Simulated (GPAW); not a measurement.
# HfGe (P-6m2) in GPAW: convergence with bands over the usual count

Aim: find how far bands over the usual count must go before the results for HfGe settle, at PBEsol. This setting moves, with any that are tied to it; all else stays.

All numbers are computed with GPAW 26.7.0; they aren't measurements. Logs are shortened: lines on timing, memory, paths and dates and some standing lists are left out, and cuts for length are marked. The log counts tension as positive stress, the text compression.

## Step 1: The structure

Symmetry: P-6m2, No. 187, hexagonal system. Conventional cell: a = 3.934 Å, b = 3.934 Å, c = 3.510 Å, α = 90.00°, β = 90.00°, γ = 120.00°. Hf (site symmetry -6m2) is surrounded by 3 Ge at 2.27 Å. Ge (site symmetry -6m2) has 3 Hf at 2.27 Å as nearest neighbours.

The cell was built by a generator and needn't be a form met in nature.

## Step 2: With bands over the usual count 0.72

run.py reads:

```python
from ase.dft.bandgap import bandgap
from ase.io import read, write
from ase.units import GPa
from gpaw import GPAW, PW, setup_paths

setup_paths.insert(0, '.')

atoms = read('HfGe.xyz')

calc = GPAW(mode=PW(600),
            xc='PBEsol',
            kpts={'size': (6, 6, 6), 'gamma': True},
            occupations={'name': 'fermi-dirac', 'width': 0.05},
            nbands=13,
            convergence={'density': 1e-05, 'energy': 1e-05},
            maxiter=100,
            txt='gpaw.txt')
atoms.calc = calc
energy = atoms.get_potential_energy()
forces = atoms.get_forces()
stress = atoms.get_stress()
calc.write('gs.gpw')
write('result.traj', atoms)
print(f'Energy: {energy:.6f} eV')
print('Forces (eV/A):')
print(forces.round(4))
print('Stress (GPa):', (stress / GPa).round(3))
print('Fermi level:', round(calc.get_fermi_level(), 4), 'eV')
print(f'Gap: {bandgap(calc)[0]:.4f} eV, direct: {bandgap(calc, direct=True)[0]:.4f} eV')
```

HfGe.xyz reads:

```xyz
2
Lattice="3.9335093854 0.0000000000 0.0000000000 -1.9667546927 3.4065190538 0.0000000000 0.0000000000 0.0000000000 3.5096193900" Properties=species:S:1:pos:R:3 pbc="T T T"
Hf     0.0000000000      0.0000000000      1.7548096950
Ge    -0.0000000002      2.2710127026      1.7548096950
```

Potentials or basis: PAW data sets generated in the run's folder for this functional, pw.

Command:

```sh
$ gpaw-setup -f PBEsol Ge Hf
$ OMP_NUM_THREADS=1 python run.py
```

Wall time 16 s (1 thread of Arm Neoverse V1, shared host); peak memory 0.15 GiB.

Results:

* Free energy: -9.0500 eV
* Pressure: 34.0 GPa
* Band gap on the k mesh: none (metal or under the smearing width)

## Step 3: With bands over the usual count 0.8

Edit run.py of step 2 so:

```diff
@@ -13,3 +13,3 @@
             occupations={'name': 'fermi-dirac', 'width': 0.05},
-            nbands=13,
+            nbands=14,
             convergence={'density': 1e-05, 'energy': 1e-05},
```

HfGe.xyz is that of step 2.

Potentials or basis: PAW data sets generated in the run's folder for this functional, pw.

Command:

```sh
$ gpaw-setup -f PBEsol Ge Hf
$ OMP_NUM_THREADS=1 python run.py
```

It took 17 s on 1 thread of Arm Neoverse V1, shared host; peak memory 0.15 GiB.

Results (log left out):

- Free energy: -9.0500 eV
- Pressure: 34.0 GPa
- Band gap on the k mesh: none (metal or under the smearing width)

## Step 4: With bands over the usual count 0.9

Edit run.py of step 3 so:

```diff
@@ -13,3 +13,3 @@
             occupations={'name': 'fermi-dirac', 'width': 0.05},
-            nbands=14,
+            nbands=16,
             convergence={'density': 1e-05, 'energy': 1e-05},
```

HfGe.xyz is that of step 3.

Command:

```sh
$ gpaw-setup -f PBEsol Ge Hf
$ OMP_NUM_THREADS=1 python run.py
```

It took 18 s on 1 thread of Arm Neoverse V1, shared host; peak memory 0.15 GiB.

The run converged. Its results:

```
Free energy            : -9.0500 eV
Pressure               : 34.0 GPa
Band gap on the k mesh : none (metal or under the smearing width)
```

## Step 5: With bands over the usual count 1

Edit run.py of step 4 so:

```diff
@@ -13,3 +13,3 @@
             occupations={'name': 'fermi-dirac', 'width': 0.05},
-            nbands=16,
+            nbands=18,
             convergence={'density': 1e-05, 'energy': 1e-05},
```

HfGe.xyz is that of step 4.

Command:

```sh
$ gpaw-setup -f PBEsol Ge Hf
$ OMP_NUM_THREADS=1 python run.py
```

Run time: 20 s. Hardware: 1 thread of Arm Neoverse V1, shared host; peak memory 0.15 GiB.

The run converged. Its results:

| Item | Value |
| --- | --- |
| Free energy | -9.0500 eV |
| Pressure | 34.0 GPa |
| Band gap on the k mesh | none (metal or under the smearing width) |

## Step 6: With bands over the usual count 1.3

Edit run.py of step 5 so:

```diff
@@ -13,3 +13,3 @@
             occupations={'name': 'fermi-dirac', 'width': 0.05},
-            nbands=18,
+            nbands=23,
             convergence={'density': 1e-05, 'energy': 1e-05},
```

HfGe.xyz is that of step 5.

Potentials or basis: PAW data sets generated in the run's folder for this functional, pw.

Command:

```sh
$ gpaw-setup -f PBEsol Ge Hf
$ OMP_NUM_THREADS=1 python run.py
```

Wall time 23 s (1 thread of Arm Neoverse V1, shared host); peak memory 0.16 GiB.

It converged, with:

```
Free energy            : -9.0500 eV
Pressure               : 34.0 GPa
Band gap on the k mesh : none (metal or under the smearing width)
```

## Step 7: With bands over the usual count 1.7

Edit run.py of step 6 so:

```diff
@@ -13,3 +13,3 @@
             occupations={'name': 'fermi-dirac', 'width': 0.05},
-            nbands=23,
+            nbands=30,
             convergence={'density': 1e-05, 'energy': 1e-05},
```

HfGe.xyz is that of step 6.

Command:

```sh
$ gpaw-setup -f PBEsol Ge Hf
$ OMP_NUM_THREADS=1 python run.py
```

It took 28 s on 1 thread of Arm Neoverse V1, shared host; peak memory 0.16 GiB.

The run converged. Its results:

* Free energy: -9.0500 eV
* Pressure: 34.0 GPa
* Band gap on the k mesh: none (metal or under the smearing width)

## Step 8: With bands over the usual count 2.5

Edit run.py of step 7 so:

```diff
@@ -13,3 +13,3 @@
             occupations={'name': 'fermi-dirac', 'width': 0.05},
-            nbands=30,
+            nbands=44,
             convergence={'density': 1e-05, 'energy': 1e-05},
```

HfGe.xyz is that of step 7.

Potentials or basis: PAW data sets generated in the run's folder for this functional, pw.

Command:

```sh
$ gpaw-setup -f PBEsol Ge Hf
$ OMP_NUM_THREADS=1 python run.py
```

gpaw.txt:

```text
__  _  _
 | _ |_)|_||  |
 |__||  | ||/\| - 26.7.0

Input parameters:
  mode=PW(ecut=600.0),
  convergence={'density': 1e-05, 'energy': 1e-05},
  kpts=MonkhorstPack(size=(6, 6, 6), gamma=True),
  maxiter=100,
  nbands=44,
  occupations=Occupations(name='fermi-dirac', width=0.05),
  xc=XC(name='PBEsol')

Diagonalizing LCAO Hamiltonian
Converting LCAO to pw mode

         Ge
       Hf

Atoms  # Å, Bohr magnetons
|   | symbol |         x |        y |        z |    initial magnetic moments |
|---|--------|-----------|----------|----------|-----------------------------|
| 0 |     Hf |  0.000000 | 0.000000 | 1.754810 | ( 0.0000,  0.0000,  0.0000) |
| 1 |     Ge | -0.000000 | 2.271013 | 1.754810 | ( 0.0000,  0.0000,  0.0000) |

Unit cell  # Å
| periodic |         x |        y |        z |  lengths |     angles |
|----------|-----------|----------|----------|----------|------------|
|      yes |  3.933509 | 0.000000 | 0.000000 | 3.933509 |  90.000000 |
|      yes | -1.966755 | 3.406519 | 0.000000 | 3.933509 |  90.000000 |
|      yes |  0.000000 | 0.000000 | 3.509619 | 3.509619 | 120.000000 |

Number of symmetries: 12
Symmetry operations  # r_c * U_cc + t_c -> r_c
|    | kind |            matrix            |
|----|------|------------------------------|
|  0 |  σ   |  1, 1, 0,  0,-1, 0,  0, 0, 1 |
|  1 |  C2  |  1, 1, 0,  0,-1, 0,  0, 0,-1 |
|  2 |  E   |  1, 0, 0,  0, 1, 0,  0, 0, 1 |
|  3 |  σ   |  1, 0, 0,  0, 1, 0,  0, 0,-1 |
|  4 |  C3  |  0, 1, 0, -1,-1, 0,  0, 0, 1 |
|  5 |  S3  |  0, 1, 0, -1,-1, 0,  0, 0,-1 |
|  6 |  σ   |  0,-1, 0, -1, 0, 0,  0, 0, 1 |
|  7 |  C2  |  0,-1, 0, -1, 0, 0,  0, 0,-1 |
|  8 |  σ   | -1, 0, 0,  1, 1, 0,  0, 0, 1 |
|  9 |  C2  | -1, 0, 0,  1, 1, 0,  0, 0,-1 |
| 10 |  C3  | -1,-1, 0,  1, 0, 0,  0, 0, 1 |
| 11 |  S3  | -1,-1, 0,  1, 0, 0,  0, 0,-1 |

BZ-sampling:
  Number of BZ points: 216
  Number of IBZ points: 28

  Monkhorst-Pack size: [6, 6, 6]
  Monkhorst-Pack shift: [0.08333333333333333, 0.08333333333333333, 0.08333333333333333]

K-points  # in reciprocal-cell coordinates
|     |                                coordinates |     weight |
|-----|--------------------------------------------|------------|
|   0 | (  0.00000000,   0.00000000,   0.00000000) | 0.00462963 |
|   1 | (  0.00000000,   0.00000000,   0.16666667) | 0.00925926 |
|   2 | (  0.00000000,   0.00000000,   0.33333333) | 0.00925926 |
|   3 | (  0.00000000,   0.00000000,   0.50000000) | 0.00462963 |
|   4 | (  0.16666667,   0.00000000,   0.00000000) | 0.02777778 |
|   5 | (  0.16666667,   0.00000000,   0.16666667) | 0.05555556 |
|   6 | (  0.16666667,   0.00000000,   0.33333333) | 0.05555556 |
|   7 | (  0.16666667,   0.00000000,   0.50000000) | 0.02777778 |
|   8 | (  0.33333333,  -0.16666667,   0.00000000) | 0.02777778 |
|   9 | (  0.33333333,  -0.16666667,   0.16666667) | 0.05555556 |
| ... |                                            |            |
|  27 | (  0.50000000,   0.50000000,   0.50000000) | 0.01388889 |

Plane wave coefficients: 1590
Cutoff: 600.0 eV

Spin-components: 1 (collinear spins)
Bands:           44
Projectors:      11
Spin-degeneracy: 2
Datatype:        complex128

Parallelization:
  kpt:    1
  domain: 1
  band:   1

Density:
  Valence electrons: 16.0
  Components: 1
  Grid points: [24 24 20]
  Charge: 0.0  # |e|

Potential:
  Grid points: [24 24 20]

species:
  Hf:
    name:    Hafnium
    Z:       72.0
    valence: 12
    core:    60
    charge:  0.0  # [|e|]
    compensation charges:
      type: gauss
      rc: 0.41  # [Å]
      lmax: 2
    cutoffs:
      filter: 2.36  # [Å]
      core: 4.02  # [Å]
    projectors
    | kind |    occ | energy [eV] | rcut [Å] |
    |------|--------|-------------|----------|
    |   5s |  2.000 |     -66.855 |    1.397 |
    |   6s |  2.000 |      -5.120 |    1.397 |
    |   5p |  6.000 |     -35.615 |    1.307 |
    |   6p |  0.000 |      -1.375 |    1.307 |
    |   5d |  2.000 |      -2.724 |    1.334 |
    |    d |        |      24.487 |    1.334 |

    Using partial waves for Hf as LCAO basis

  Ge:
    name:    Germanium
    Z:       32.0
    valence: 4
    core:    28
    charge:  0.0  # [|e|]
    compensation charges:
      type: gauss
      rc: 0.32  # [Å]
      lmax: 2
    cutoffs:
      filter: 1.77  # [Å]
      core: 3.42  # [Å]
    projectors
    | kind |    occ | energy [eV] | rcut [Å] |
    |------|--------|-------------|----------|
    |   4s |  2.000 |     -11.738 |    1.005 |
    |   4p |  2.000 |      -3.898 |    1.005 |
    |    s |        |      15.473 |    1.005 |
    |    p |        |      23.314 |    1.005 |
    |    d |        |       0.000 |    1.005 |

    Using partial waves for Ge as LCAO basis

Reference energy: -466818.135256  # eV

eigensolver:
  PPCG
  Converge bands: occupied
  niter=2

density mixing:
  MSR1-Mixer
  Pratt-step length: 0.05
  Maximum mixing coefficient: 0.75
  Old densities: 10
  SVD Regularization: 0.005
  Good broyden scale: 1.0
  Trust region scale: 1.0
  Backstep threshold: 4.0
  History deletion threshold: 6.0
  Fourier metric: weight=20.0, sigma=0.015

occupation numbers:
  Fermi-Dirac:
    width: 0.0500  # eV

poisson solver:
  ecut: 4800.0  # eV

xc functional:
  name: PBEsol with 2 nearest neighbor stencil

convergence criteria:
- Maximum integral of absolute [dens]ity change: 1e-05 electrons / valence electron
- Maximum [total energy] change in last 3 cyles: 1e-05 eV / valence electron
- Maximum integral of absolute [eigenst]ate change: 4e-08 eV^2 / valence electron
maximum number of iterations: 100

SCF iterations
|iter     | |      energy | eigst |  dens |
|---------|-|-------------|-------|-------|
|iter:   1| |   -9.559437 | +0.31 |       |
|iter:   2| |   -9.471499 | -2.04 | -0.98 |
|iter:   3| |   -9.076633 | -2.16 | -1.02 |
|iter:   4| |   -9.039586 | -3.53 | -1.62 |
|iter:   5| |   -9.041927 | -4.59 | -2.05 |
|iter:   6| |   -9.042499 | -4.69 | -2.38 |
|iter:   7| |   -9.042507 | -6.66 | -3.30 |
|iter:   8| |   -9.042506c| -8.40c| -4.03 |
|iter:   9| |   -9.042505c| -8.29c| -4.60 |
|iter:  10| |   -9.042505c| -9.17c| -5.39c|

Converged in 10 steps
Energy contributions relative to reference atoms: (reference = -466818.135256)

Energy contributions:
  Kinetic:          70.220998
  Coulomb:         -59.603585
  Zero:             -0.498588
  External:          0.000000
  Xc:              -19.153814
  Entropy:          -0.015033
  Spinorbit:         0.000000
  ----------------------------
  Free energy:      -9.050022
  Extrapolated:     -9.042505

dipole moment: (-8.426578, -11.565793, 0.000095)  # |e|*Ang

Fermi level: 6.714
Eigenvalues  # (at kpt = [0.000, 0.000, 0.000])
| band index |      eig [eV] | occ [0-2] |
|------------|---------------|-----------|
|          0 |       -54.949 |     2.000 |
|          1 |       -23.983 |     2.000 |
|          2 |       -23.983 |     2.000 |
|          3 |       -23.870 |     2.000 |
|          4 |        -3.421 |     2.000 |
|          5 |         4.134 |     2.000 |
|          6 |         4.134 |     2.000 |
|          7 |         5.373 |     2.000 |
|          8 |         9.246 |     0.000 |
|          9 |         9.746 |     0.000 |
|         10 |         9.746 |     0.000 |
|         11 |        11.760 |     0.000 |
|         12 |        14.448 |     0.000 |
|         13 |        14.448 |     0.000 |
|         14 |        16.342 |     0.000 |
|         15 |        19.144 |     0.000 |
|        ... |               |           |
|         43 |        46.648 |     0.000 |

No gap
No difference between direct/indirect transitions

Forces  # eV/Ang
|        x |        y |       z |
|----------|----------|---------|
| -0.00000 |  0.00000 | 0.00000 |  # Hf   0
|  0.00000 | -0.00000 | 0.00000 |  # Ge   1

Stress tensor  # eV/Ang^3
|         x |         y |        z |
|-----------|-----------|----------|
| -0.357186 |  0.000000 | 0.000000 |
|  0.000000 | -0.357186 | 0.000000 |
|  0.000000 |  0.000000 | 0.077063 |

# Writing to gs.gpw (mode='')
```

stdout:

```text
Energy: -9.042505 eV
Forces (eV/A):
[[-0.  0.  0.]
 [ 0. -0.  0.]]
Stress (GPa): [-57.227 -57.227  12.347   0.      0.      0.   ]
Fermi level: 6.7138 eV
Gap: 0.0000 eV, direct: 0.0000 eV
```

Run time: 39 s. Hardware: 1 thread of Arm Neoverse V1, shared host; peak memory 0.17 GiB.

What came out:

```
Free energy            : -9.0500 eV
Pressure               : 34.0 GPa
Band gap on the k mesh : none (metal or under the smearing width)
```

## Step 9: Result

| bands over the usual count | energy less the tightest run, at zero smearing (meV/atom) | SCF cycles | CPU time (s) | peak memory (GiB) |
| --- | --- | --- | --- | --- |
| 0.72 | 0.00 | 10 | 16 | 0.15 |
| 0.8 | 0.00 | 10 | 17 | 0.15 |
| 0.9 | 0.00 | 10 | 18 | 0.15 |
| 1 | 0.00 | 10 | 20 | 0.15 |
| 1.3 | 0.00 | 10 | 23 | 0.16 |
| 1.7 | 0.00 | 10 | 28 | 0.16 |
| 2.5 | 0.00 | 10 | 39 | 0.17 |

Against the tightest run, the energy stays within 1 meV/atom from 0.72 on. The tightest run that finished is the yardstick and may itself not be fully converged.

Caveats: the pressure on the cell as given is tens of GPa.
